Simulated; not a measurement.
# C₆H₆ClF: geometry at several levels

Wanted for C₆H₆ClF: geometry at several levels.

Program: an electronic-structure code. Level of theory: the levels named in each step. These are calculated values, not measurements.

### 1 The system as given

Bond lengths: F2–C3 1.360 Å, C3–C4 1.381 Å, C4–C5 1.384 Å, C5–C6 1.385 Å, C6–C7 1.385 Å, C3–C8 1.382 Å, C7–C8 1.384 Å, Cl1–H9 1.278 Å, C4–H10 1.079 Å, C5–H11 1.079 Å, C6–H12 1.079 Å, C7–H13 1.079 Å, C8–H14 1.078 Å. Angles (14 of 18 angles, heavy atoms first): F2–C3–C4 118.8°, F2–C3–C8 118.6°, C4–C3–C8 122.5°, C3–C4–C5 118.4°, C4–C5–C6 120.2°, C5–C6–C7 120.3°, C6–C7–C8 120.3°, C3–C8–C7 118.3°, C3–C4–H10 119.9°, C5–C4–H10 121.8°, C4–C5–H11 119.7°, C6–C5–H11 120.1°, C5–C6–H12 119.9°, C7–C6–H12 119.8°.

As a file:

```xyz
14

Cl    0.0371    1.4588   -3.0789
F     1.4258    0.0630   -0.3911
C     0.5347   -0.3128    0.5645
C     1.0093   -0.7018    1.8018
C     0.0936   -1.0873    2.7660
C    -1.2624   -1.0735    2.4849
C    -1.7131   -0.6752    1.2371
C    -0.8126   -0.2897    0.2590
H     0.8164    0.9489   -2.2039
H     2.0703   -0.6996    1.9953
H     0.4411   -1.3990    3.7392
H    -1.9717   -1.3752    3.2402
H    -2.7706   -0.6641    1.0222
H    -1.1395    0.0235   -0.7195
```

### 2 A rough first relaxation, PBE-D4/def2-SVP

This run stands in another session on the same molecule. It ended at:

```xyz
14

Cl    0.0156    1.3532   -3.0481
F     1.4582    0.1055   -0.3975
C     0.5535   -0.2835    0.5450
C     1.0323   -0.6967    1.7916
C     0.1014   -1.0974    2.7630
C    -1.2742   -1.0802    2.4799
C    -1.7238   -0.6595    1.2175
C    -0.8091   -0.2547    0.2325
H     0.7649    0.9089   -2.0780
H     2.1145   -0.6994    1.9848
H     0.4588   -1.4256    3.7508
H    -1.9981   -1.3950    3.2460
H    -2.8006   -0.6434    0.9909
H    -1.1353    0.0840   -0.7616
```

### 3 Relaxation, HF/STO-3G

The input, input.yaml:

```yaml
crystal:
  periodic: [false, false, false]
  atoms:
    - { symbol: Cl, position_ang: [0.01561521, 1.35322822, -3.04814133] }
    - { symbol: F, position_ang: [1.45820454, 0.10552594, -0.39749914] }
    - { symbol: C, position_ang: [0.55353676, -0.28349627, 0.54504179] }
    - { symbol: C, position_ang: [1.03225202, -0.6966852, 1.79161612] }
    - { symbol: C, position_ang: [0.10141984, -1.0973951, 2.76299919] }
    - { symbol: C, position_ang: [-1.27417915, -1.08023162, 2.47990468] }
    - { symbol: C, position_ang: [-1.72375277, -0.65948818, 1.21754883] }
    - { symbol: C, position_ang: [-0.80909155, -0.2546628, 0.23251283] }
    - { symbol: H, position_ang: [0.76490091, 0.90886037, -2.0779685] }
    - { symbol: H, position_ang: [2.11453596, -0.69939688, 1.98483789] }
    - { symbol: H, position_ang: [0.45880222, -1.42563226, 3.75081534] }
    - { symbol: H, position_ang: [-1.99814701, -1.39503643, 3.24600158] }
    - { symbol: H, position_ang: [-2.80055142, -0.64339905, 0.99089576] }
    - { symbol: H, position_ang: [-1.13527557, 0.08403927, -0.76164502] }
basis:
  gaussian: { orbitals: STO-3G }
hamiltonian:
  xc: hf
relax:
  f_tol: 0.004
  max_steps: 150
```

The run is started by

```sh
$ dft run input.yaml --threads 4 --pin off --max-ram 10240MiB --backend cpu --events-out ev --progress --plain --runs-dir out
```

Output, cut to the lines that bear on the results:

```text
Warning: RAYON_NUM_THREADS=4 ignored (pool sized by the plan → 4); use --threads N
[...]
Functional definition: HF
[...]
752 factors; integrals over basis functions are off by at most 1.6e-5 eV
[...]
mean field -21238.18629896 eV, -780.4889507271 hartree, gradient 7.8e-5 eV, S^2 0.000000; 0 other end points of the search recorded, 0 dependent functions left out
[...]
reference -21238.18629896 eV, -780.4889507271 hartree; 34, 34 occupied and 16, 16 virtual orbitals, 752 factors
relax step   1: F+E_penalty+E_count = -21238.18629896 eV  Δ(F+E_penalty+E_count) = +0.000e0 eV  max|allowed force component| = 8.053e-1 eV/Å  Δτ_max = 0.0000 Å  (26 SCF iters, accepted)
[...]
relax step   7: F+E_penalty+E_count = -21238.44345601 eV  Δ(F+E_penalty+E_count) = -2.116e-4 eV  max|allowed force component| = 4.684e-2 eV/Å  Δτ_max = 0.0154 Å  (28 SCF iters, accepted)
[...]
relax step  13: F+E_penalty+E_count = -21238.44680763 eV  Δ(F+E_penalty+E_count) = -1.315e-3 eV  max|allowed force component| = 1.140e-1 eV/Å  Δτ_max = 0.1286 Å  (26 SCF iters, accepted)
[...]
relax step  19: F+E_penalty+E_count = -21238.44967990 eV  Δ(F+E_penalty+E_count) = -3.682e-4 eV  max|allowed force component| = 8.856e-3 eV/Å  Δτ_max = 0.0442 Å  (27 SCF iters, accepted)
[...]
relax step  24: F+E_penalty+E_count = -21238.44998897 eV  Δ(F+E_penalty+E_count) = -7.016e-6 eV  max|allowed force component| = 4.468e-3 eV/Å  Δτ_max = 0.0127 Å  (28 SCF iters, accepted)
[...]
reference -21238.44999096 eV, -780.4986412292 hartree; 34, 34 occupied and 16, 16 virtual orbitals, 752 factors
Total energy: -21238.44999096 eV, -780.4986412292 hartree
Atom 0 at     0.669609     1.962329    -2.397600 Å, force     0.000246    -0.001169     0.000906 eV/Å
Atom 1 at     1.204188    -0.274112    -0.749218 Å, force     0.001009     0.000926    -0.001567 eV/Å
Atom 2 at     0.389013    -0.494964     0.330075 Å, force    -0.000760     0.001052     0.002248 eV/Å
Atom 3 at     0.967396    -0.673986     1.581844 Å, force     0.000287    -0.000841    -0.001504 eV/Å
Atom 4 at     0.142302    -0.904935     2.670506 Å, force    -0.001003     0.000216     0.000652 eV/Å
Atom 5 at    -1.235111    -0.955013     2.508114 Å, force     0.000904    -0.000085     0.000258 eV/Å
Atom 6 at    -1.796332    -0.774331     1.251980 Å, force     0.000422     0.000860    -0.000655 eV/Å
Atom 7 at    -0.988927    -0.543055     0.149704 Å, force    -0.000906    -0.000678     0.000069 eV/Å
Atom 8 at     0.939701     0.898340    -1.621646 Å, force    -0.000090     0.000240    -0.000213 eV/Å
Atom 9 at     2.043625    -0.631064     1.687553 Å, force     0.000138    -0.000089    -0.000084 eV/Å
Atom 10 at     0.578822    -1.046128     3.651534 Å, force     0.000115     0.000311     0.000140 eV/Å
Atom 11 at    -1.873256    -1.135012     3.363576 Å, force    -0.000149    -0.000520    -0.000100 eV/Å
Atom 12 at    -2.871414    -0.813213     1.126891 Å, force    -0.000153     0.000046     0.000089 eV/Å
Atom 13 at    -1.411345    -0.398625    -0.836394 Å, force    -0.000060    -0.000269    -0.000240 eV/Å
Dipole moment:    -0.125490    -0.604806     0.724996 e Å
```

It took 15 s on 4 threads of Intel Xeon Platinum 8488C (Sapphire Rapids), shared host; peak memory 0.14 GiB.

Relaxation path:

```
step  energy from step 1 (eV)  largest force component (eV/Å)
   1                   0.0000                          0.8053
   2                  -0.1700                          0.2463
   3                  -0.2464                          0.3776
   4                  -0.2556                          0.2102
   5                  -0.2566                          0.0867
   6                  -0.2569                          0.0332
   7                  -0.2572                          0.0468
   8                  -0.2573                          0.0195
   9                  -0.2565                          0.2699
  10                  -0.2581                          0.0354
  11                  -0.2587                          0.1285
  12                  -0.2592                          0.0973
  13                  -0.2605                          0.1140
  14                  -0.2601                          0.2443
  15                  -0.2615                          0.0780
  16                  -0.2622                          0.1019
  17                  -0.2625                          0.1147
  18                  -0.2630                          0.0746
  19                  -0.2634                          0.0089
  20                  -0.2636                          0.0120
  21                  -0.2636                          0.0372
  22                  -0.2637                          0.0081
  23                  -0.2637                          0.0086
  24                  -0.2637                          0.0045
  25                  -0.2637                          0.0022
```

Step 1 is the start. Steps 9, 14 were tried and not accepted.

Before: Bond lengths: F2–C3 1.363 Å, C3–C4 1.398 Å, C4–C5 1.404 Å, C5–C6 1.405 Å, C6–C7 1.405 Å, C3–C8 1.398 Å, C7–C8 1.404 Å, Cl1–H9 1.304 Å, C4–H10 1.099 Å, C5–H11 1.101 Å, C6–H12 1.100 Å, C7–H13 1.101 Å, C8–H14 1.100 Å. Angles (14 of 18 angles, heavy atoms first): F2–C3–C4 118.3°, F2–C3–C8 119.1°, C4–C3–C8 122.6°, C3–C4–C5 118.3°, C4–C5–C6 120.4°, C5–C6–C7 119.9°, C6–C7–C8 120.6°, C3–C8–C7 118.2°, C3–C4–H10 119.6°, C5–C4–H10 122.0°, C4–C5–H11 119.4°, C6–C5–H11 120.2°, C5–C6–H12 120.0°, C7–C6–H12 120.1°.

After: Bond lengths: F2–C3 1.370 Å, C3–C4 1.391 Å, C4–C5 1.385 Å, C5–C6 1.388 Å, C6–C7 1.388 Å, C3–C8 1.391 Å, C7–C8 1.386 Å, Cl1–H9 1.344 Å, C4–H10 1.082 Å, C5–H11 1.083 Å, C6–H12 1.082 Å, C7–H13 1.083 Å, C8–H14 1.082 Å. Angles (14 of 18 angles, heavy atoms first): F2–C3–C4 118.8°, F2–C3–C8 119.5°, C4–C3–C8 121.6°, C3–C4–C5 118.8°, C4–C5–C6 120.3°, C5–C6–C7 120.2°, C6–C7–C8 120.4°, C3–C8–C7 118.7°, C3–C4–H10 119.8°, C5–C4–H10 121.5°, C4–C5–H11 119.6°, C6–C5–H11 120.1°, C5–C6–H12 119.9°, C7–C6–H12 119.9°.

### 4 Relaxation, HF/6-31G*

input.yaml, as its differences from that of step 3:

```diff
@@ -18,3 +18,3 @@
 basis:
-  gaussian: { orbitals: STO-3G }
+  gaussian: { orbitals: "6-31G*" }
 hamiltonian:
```

The run is started by

```sh
$ dft run input.yaml --threads 4 --pin off --max-ram 10240MiB --backend cpu --events-out ev --progress --plain --runs-dir out
```

Output:

```text
Warning: RAYON_NUM_THREADS=4 ignored (pool sized by the plan → 4); use --threads N
The last accepted step is kept in <dir> (removed where the run ends without a failure and the disk answers)
Engine: dft, x86_64-unknown-linux-gnu
[... 1 set-up line as earlier in the session ...]
  exchange = exact_x
  correlation = 0
1517 factors; integrals over basis functions are off by at most 4.3e-4 eV
mean field evaluation 1: about -21482.8348 eV, gradient 3.4e1 eV
mean field evaluation 2: about -21482.9603 eV, gradient 3.4e1 eV
mean field evaluation 4: about -21486.3359 eV, gradient 5.0e0 eV
mean field evaluation 8: about -21486.4099 eV, gradient 2.6e-4 eV
mean field -21486.40989059 eV, -789.6109994673 hartree, gradient 2.0e-5 eV, S^2 0.000000; 0 other end points of the search recorded, 0 dependent functions left out
the calculation of the forces begins
reference -21486.40989059 eV, -789.6109994673 hartree; 34, 34 occupied and 102, 102 virtual orbitals, 1517 factors
relax step   1: F+E_penalty+E_count = -21486.40989059 eV  Δ(F+E_penalty+E_count) = +0.000e0 eV  max|allowed force component| = 9.676e-1 eV/Å  Δτ_max = 0.0000 Å  (38 SCF iters, accepted)
these checks for a lower state are left out or cut short: starts, cluster_reference, orbital_swaps, neighbouring_geometries, increment
1517 factors; integrals over basis functions are off by at most 4.5e-4 eV
mean field evaluation 16: about -21486.5895 eV, gradient 3.1e-3 eV
mean field -21486.58948031 eV, -789.6175992678 hartree, gradient 3.2e-5 eV, S^2 0.000000; 0 other end points of the search recorded, 0 dependent functions left out
the calculation of the forces begins
reference -21486.58948031 eV, -789.6175992678 hartree; 34, 34 occupied and 102, 102 virtual orbitals, 1517 factors
relax step   2: F+E_penalty+E_count = -21486.58948031 eV  Δ(F+E_penalty+E_count) = -1.796e-1 eV  max|allowed force component| = 5.412e-1 eV/Å  Δτ_max = 0.1950 Å  (37 SCF iters, accepted)
these checks for a lower state are left out or cut short: starts, cluster_reference, orbital_swaps, neighbouring_geometries, increment
1517 factors; integrals over basis functions are off by at most 4.2e-4 eV
mean field -21486.60978586 eV, -789.6183454831 hartree, gradient 3.0e-5 eV, S^2 0.000000; 0 other end points of the search recorded, 0 dependent functions left out
the calculation of the forces begins
reference -21486.60978586 eV, -789.6183454831 hartree; 34, 34 occupied and 102, 102 virtual orbitals, 1517 factors
relax step   3: F+E_penalty+E_count = -21486.60978586 eV  Δ(F+E_penalty+E_count) = -2.031e-2 eV  max|allowed force component| = 2.703e-1 eV/Å  Δτ_max = 0.1674 Å  (36 SCF iters, accepted)
[... from here on, the SCF cycles and remarks between the steps are left out ...]
relax step   4: F+E_penalty+E_count = -21486.61137892 eV  Δ(F+E_penalty+E_count) = -1.593e-3 eV  max|allowed force component| = 4.256e-1 eV/Å  Δτ_max = 0.1951 Å  (34 SCF iters, accepted)
relax step   5: F+E_penalty+E_count = -21486.61559697 eV  Δ(F+E_penalty+E_count) = -4.218e-3 eV  max|allowed force component| = 6.396e-2 eV/Å  Δτ_max = 0.0640 Å  (37 SCF iters, accepted)
relax step   6: F+E_penalty+E_count = -21486.52622223 eV  Δ(F+E_penalty+E_count) = +8.937e-2 eV  max|allowed force component| = 1.448e0 eV/Å  Δτ_max = 0.0811 Å  (39 SCF iters, rejected (line search))
relax step   7: F+E_penalty+E_count = -21486.61630025 eV  Δ(F+E_penalty+E_count) = -7.033e-4 eV  max|allowed force component| = 1.804e-2 eV/Å  Δτ_max = 0.0332 Å  (37 SCF iters, accepted)
relax step   8: F+E_penalty+E_count = -21486.61688391 eV  Δ(F+E_penalty+E_count) = -5.837e-4 eV  max|allowed force component| = 1.955e-2 eV/Å  Δτ_max = 0.0443 Å  (38 SCF iters, accepted)
relax step   9: F+E_penalty+E_count = -21486.61714884 eV  Δ(F+E_penalty+E_count) = -2.649e-4 eV  max|allowed force component| = 2.481e-2 eV/Å  Δτ_max = 0.0428 Å  (39 SCF iters, accepted)
relax step  10: F+E_penalty+E_count = -21486.61734782 eV  Δ(F+E_penalty+E_count) = -1.990e-4 eV  max|allowed force component| = 5.853e-2 eV/Å  Δτ_max = 0.0699 Å  (37 SCF iters, accepted)
relax step  11: F+E_penalty+E_count = -21486.61743382 eV  Δ(F+E_penalty+E_count) = -8.600e-5 eV  max|allowed force component| = 2.006e-2 eV/Å  Δτ_max = 0.0150 Å  (28 SCF iters, accepted)
relax step  12: F+E_penalty+E_count = -21486.61746085 eV  Δ(F+E_penalty+E_count) = -2.703e-5 eV  max|allowed force component| = 2.706e-3 eV/Å  Δτ_max = 0.0161 Å  (28 SCF iters, accepted)
relax step  13: F+E_penalty+E_count = -21486.61746897 eV  Δ(F+E_penalty+E_count) = -8.116e-6 eV  max|allowed force component| = 3.930e-3 eV/Å  Δτ_max = 0.0137 Å  (29 SCF iters, accepted)
relax step  14: F+E_penalty+E_count = -21486.61747677 eV  Δ(F+E_penalty+E_count) = -7.800e-6 eV  max|allowed force component| = 3.276e-3 eV/Å  Δτ_max = 0.0138 Å  (28 SCF iters, accepted)
relax step  15: F+E_penalty+E_count = -21486.61749234 eV  Δ(F+E_penalty+E_count) = -1.557e-5 eV  max|allowed force component| = 7.682e-3 eV/Å  Δτ_max = 0.0273 Å  (38 SCF iters, accepted)
relax step  16: F+E_penalty+E_count = -21486.61751320 eV  Δ(F+E_penalty+E_count) = -2.086e-5 eV  max|allowed force component| = 2.391e-2 eV/Å  Δτ_max = 0.0334 Å  (38 SCF iters, accepted)
relax step  17: F+E_penalty+E_count = -21486.61754042 eV  Δ(F+E_penalty+E_count) = -2.721e-5 eV  max|allowed force component| = 3.414e-2 eV/Å  Δτ_max = 0.0277 Å  (38 SCF iters, accepted)
relax step  18: F+E_penalty+E_count = -21486.61757943 eV  Δ(F+E_penalty+E_count) = -3.901e-5 eV  max|allowed force component| = 4.161e-2 eV/Å  Δτ_max = 0.0299 Å  (37 SCF iters, accepted)
relax step  19: F+E_penalty+E_count = -21486.61760642 eV  Δ(F+E_penalty+E_count) = -2.699e-5 eV  max|allowed force component| = 5.618e-2 eV/Å  Δτ_max = 0.0492 Å  (37 SCF iters, accepted)
relax step  20: F+E_penalty+E_count = -21486.61766173 eV  Δ(F+E_penalty+E_count) = -5.531e-5 eV  max|allowed force component| = 4.547e-2 eV/Å  Δτ_max = 0.0073 Å  (30 SCF iters, accepted)
relax step  21: F+E_penalty+E_count = -21486.61776861 eV  Δ(F+E_penalty+E_count) = -1.069e-4 eV  max|allowed force component| = 5.020e-3 eV/Å  Δτ_max = 0.0265 Å  (39 SCF iters, accepted)
relax step  22: F+E_penalty+E_count = -21486.61784404 eV  Δ(F+E_penalty+E_count) = -7.543e-5 eV  max|allowed force component| = 8.911e-3 eV/Å  Δτ_max = 0.0571 Å  (37 SCF iters, accepted)
relax step  23: F+E_penalty+E_count = -21486.61789684 eV  Δ(F+E_penalty+E_count) = -5.280e-5 eV  max|allowed force component| = 2.750e-2 eV/Å  Δτ_max = 0.0877 Å  (38 SCF iters, accepted)
relax step  24: F+E_penalty+E_count = -21486.61797843 eV  Δ(F+E_penalty+E_count) = -8.159e-5 eV  max|allowed force component| = 1.629e-2 eV/Å  Δτ_max = 0.0156 Å  (28 SCF iters, accepted)
relax step  25: F+E_penalty+E_count = -21486.61804774 eV  Δ(F+E_penalty+E_count) = -6.931e-5 eV  max|allowed force component| = 8.774e-3 eV/Å  Δτ_max = 0.0306 Å  (37 SCF iters, accepted)
relax step  26: F+E_penalty+E_count = -21486.61807482 eV  Δ(F+E_penalty+E_count) = -2.708e-5 eV  max|allowed force component| = 5.174e-2 eV/Å  Δτ_max = 0.1020 Å  (37 SCF iters, accepted)
relax step  27: F+E_penalty+E_count = -21486.61816377 eV  Δ(F+E_penalty+E_count) = -8.895e-5 eV  max|allowed force component| = 2.168e-2 eV/Å  Δτ_max = 0.0082 Å  (29 SCF iters, accepted)
relax step  28: F+E_penalty+E_count = -21486.61820383 eV  Δ(F+E_penalty+E_count) = -4.006e-5 eV  max|allowed force component| = 7.016e-3 eV/Å  Δτ_max = 0.0248 Å  (37 SCF iters, accepted)
relax step  29: F+E_penalty+E_count = -21486.61825400 eV  Δ(F+E_penalty+E_count) = -5.016e-5 eV  max|allowed force component| = 8.883e-3 eV/Å  Δτ_max = 0.0597 Å  (37 SCF iters, accepted)
relax step  30: F+E_penalty+E_count = -21486.61787398 eV  Δ(F+E_penalty+E_count) = +3.800e-4 eV  max|allowed force component| = 1.118e-1 eV/Å  Δτ_max = 0.1418 Å  (35 SCF iters, rejected (line search))
relax step  31: F+E_penalty+E_count = -21486.61826687 eV  Δ(F+E_penalty+E_count) = -1.287e-5 eV  max|allowed force component| = 2.879e-2 eV/Å  Δτ_max = 0.0691 Å  (37 SCF iters, accepted)
relax step  32: F+E_penalty+E_count = -21486.61828435 eV  Δ(F+E_penalty+E_count) = -1.748e-5 eV  max|allowed force component| = 1.268e-2 eV/Å  Δτ_max = 0.0104 Å  (29 SCF iters, accepted)
these checks for a lower state are left out or cut short: starts, cluster_reference, orbital_swaps, neighbouring_geometries, increment
1517 factors; integrals over basis functions are off by at most 5.4e-4 eV
mean field evaluation 224: about -21486.6183 eV, gradient 5.3e-4 eV
mean field -21486.61829460 eV, -789.6186581735 hartree, gradient 2.2e-5 eV, S^2 0.000000; 0 other end points of the search recorded, 0 dependent functions left out
the calculation of the forces begins
reference -21486.61829460 eV, -789.6186581735 hartree; 34, 34 occupied and 102, 102 virtual orbitals, 1517 factors
relax step  33: F+E_penalty+E_count = -21486.61829460 eV  Δ(F+E_penalty+E_count) = -1.025e-5 eV  max|allowed force component| = 2.824e-3 eV/Å  Δτ_max = 0.0112 Å  (29 SCF iters, accepted)
1517 factors; integrals over basis functions are off by at most 5.4e-4 eV
mean field -21486.61829460 eV, -789.6186581735 hartree, gradient 2.2e-5 eV, S^2 0.000000; 1 other end points of the search recorded, 0 dependent functions left out
the calculation of the forces begins
reference -21486.61829460 eV, -789.6186581735 hartree; 34, 34 occupied and 102, 102 virtual orbitals, 1517 factors
Total energy: -21486.61829460 eV, -789.6186581735 hartree
Atom 0 at     0.721819     2.028500    -3.116376 Å, force     0.001059    -0.002500     0.002779 eV/Å
Atom 1 at     1.166064    -0.287819    -0.600608 Å, force    -0.000313    -0.000816     0.000910 eV/Å
Atom 2 at     0.371884    -0.520558     0.453715 Å, force     0.001513     0.001246    -0.001107 eV/Å
Atom 3 at     0.956300    -0.717593     1.684727 Å, force    -0.002419    -0.000204    -0.000002 eV/Å
Atom 4 at     0.130064    -0.957994     2.770954 Å, force     0.001315    -0.000717    -0.001228 eV/Å
Atom 5 at    -1.246671    -0.996014     2.612112 Å, force    -0.000197     0.001226    -0.000091 eV/Å
Atom 6 at    -1.802177    -0.792600     1.358546 Å, force     0.000946    -0.000808    -0.000691 eV/Å
Atom 7 at    -0.990899    -0.551457     0.260922 Å, force    -0.000209    -0.000541     0.000719 eV/Å
Atom 8 at     1.009859     1.204473    -2.197471 Å, force    -0.001098     0.002824    -0.002751 eV/Å
Atom 9 at     2.025224    -0.682917     1.779880 Å, force     0.000081     0.000070    -0.000221 eV/Å
Atom 10 at     0.565130    -1.114945     3.741195 Å, force    -0.000365     0.000166     0.000726 eV/Å
Atom 11 at    -1.881600    -1.182465     3.458750 Å, force    -0.000204    -0.000146     0.000423 eV/Å
Atom 12 at    -2.868964    -0.820759     1.230607 Å, force    -0.000059     0.000096     0.000324 eV/Å
Atom 13 at    -1.397763    -0.391621    -0.720032 Å, force    -0.000050     0.000103     0.000211 eV/Å
Dipole moment:    -0.175803    -0.331300     0.625056 e Å
```

It took 66 s on 4 threads of Intel Xeon Platinum 8488C (Sapphire Rapids), shared host; peak memory 0.4 GiB.

The steps of the relaxation:

```csv
step,energy from step 1 (eV),largest force component (eV/Å)
1,0.0000,0.9676
2,-0.1796,0.5412
3,-0.1999,0.2703
4,-0.2015,0.4256
5,-0.2057,0.0640
6,-0.1163,1.4483
7,-0.2064,0.0180
8,-0.2070,0.0195
9,-0.2073,0.0248
10,-0.2075,0.0585
11,-0.2075,0.0201
12,-0.2076,0.0027
13,-0.2076,0.0039
14,-0.2076,0.0033
15,-0.2076,0.0077
16,-0.2076,0.0239
17,-0.2076,0.0341
18,-0.2077,0.0416
19,-0.2077,0.0562
20,-0.2078,0.0455
21,-0.2079,0.0050
22,-0.2080,0.0089
23,-0.2080,0.0275
24,-0.2081,0.0163
25,-0.2082,0.0088
26,-0.2082,0.0517
27,-0.2083,0.0217
28,-0.2083,0.0070
29,-0.2084,0.0089
30,-0.2080,0.1118
31,-0.2084,0.0288
32,-0.2084,0.0127
33,-0.2084,0.0028
```

Step 1 is the start. Steps 6, 30 were tried and not accepted.

Before: Bond lengths: F2–C3 1.363 Å, C3–C4 1.398 Å, C4–C5 1.404 Å, C5–C6 1.405 Å, C6–C7 1.405 Å, C3–C8 1.398 Å, C7–C8 1.404 Å, Cl1–H9 1.304 Å, C4–H10 1.099 Å, C5–H11 1.101 Å, C6–H12 1.100 Å, C7–H13 1.101 Å, C8–H14 1.100 Å. Angles (14 of 18 angles, heavy atoms first): F2–C3–C4 118.3°, F2–C3–C8 119.1°, C4–C3–C8 122.6°, C3–C4–C5 118.3°, C4–C5–C6 120.4°, C5–C6–C7 119.9°, C6–C7–C8 120.6°, C3–C8–C7 118.2°, C3–C4–H10 119.6°, C5–C4–H10 122.0°, C4–C5–H11 119.4°, C6–C5–H11 120.2°, C5–C6–H12 120.0°, C7–C6–H12 120.1°.

After: Bond lengths: F2–C3 1.340 Å, C3–C4 1.377 Å, C4–C5 1.386 Å, C5–C6 1.386 Å, C6–C7 1.386 Å, C3–C8 1.377 Å, C7–C8 1.386 Å, Cl1–H9 1.267 Å, C4–H10 1.074 Å, C5–H11 1.075 Å, C6–H12 1.075 Å, C7–H13 1.075 Å, C8–H14 1.074 Å. Angles (14 of 18 angles, heavy atoms first): F2–C3–C4 118.5°, F2–C3–C8 118.7°, C4–C3–C8 122.8°, C3–C4–C5 118.2°, C4–C5–C6 120.5°, C5–C6–C7 119.8°, C6–C7–C8 120.5°, C3–C8–C7 118.2°, C3–C4–H10 119.8°, C5–C4–H10 122.0°, C4–C5–H11 119.4°, C6–C5–H11 120.1°, C5–C6–H12 120.1°, C7–C6–H12 120.1°.

[end of part 1 of 2]
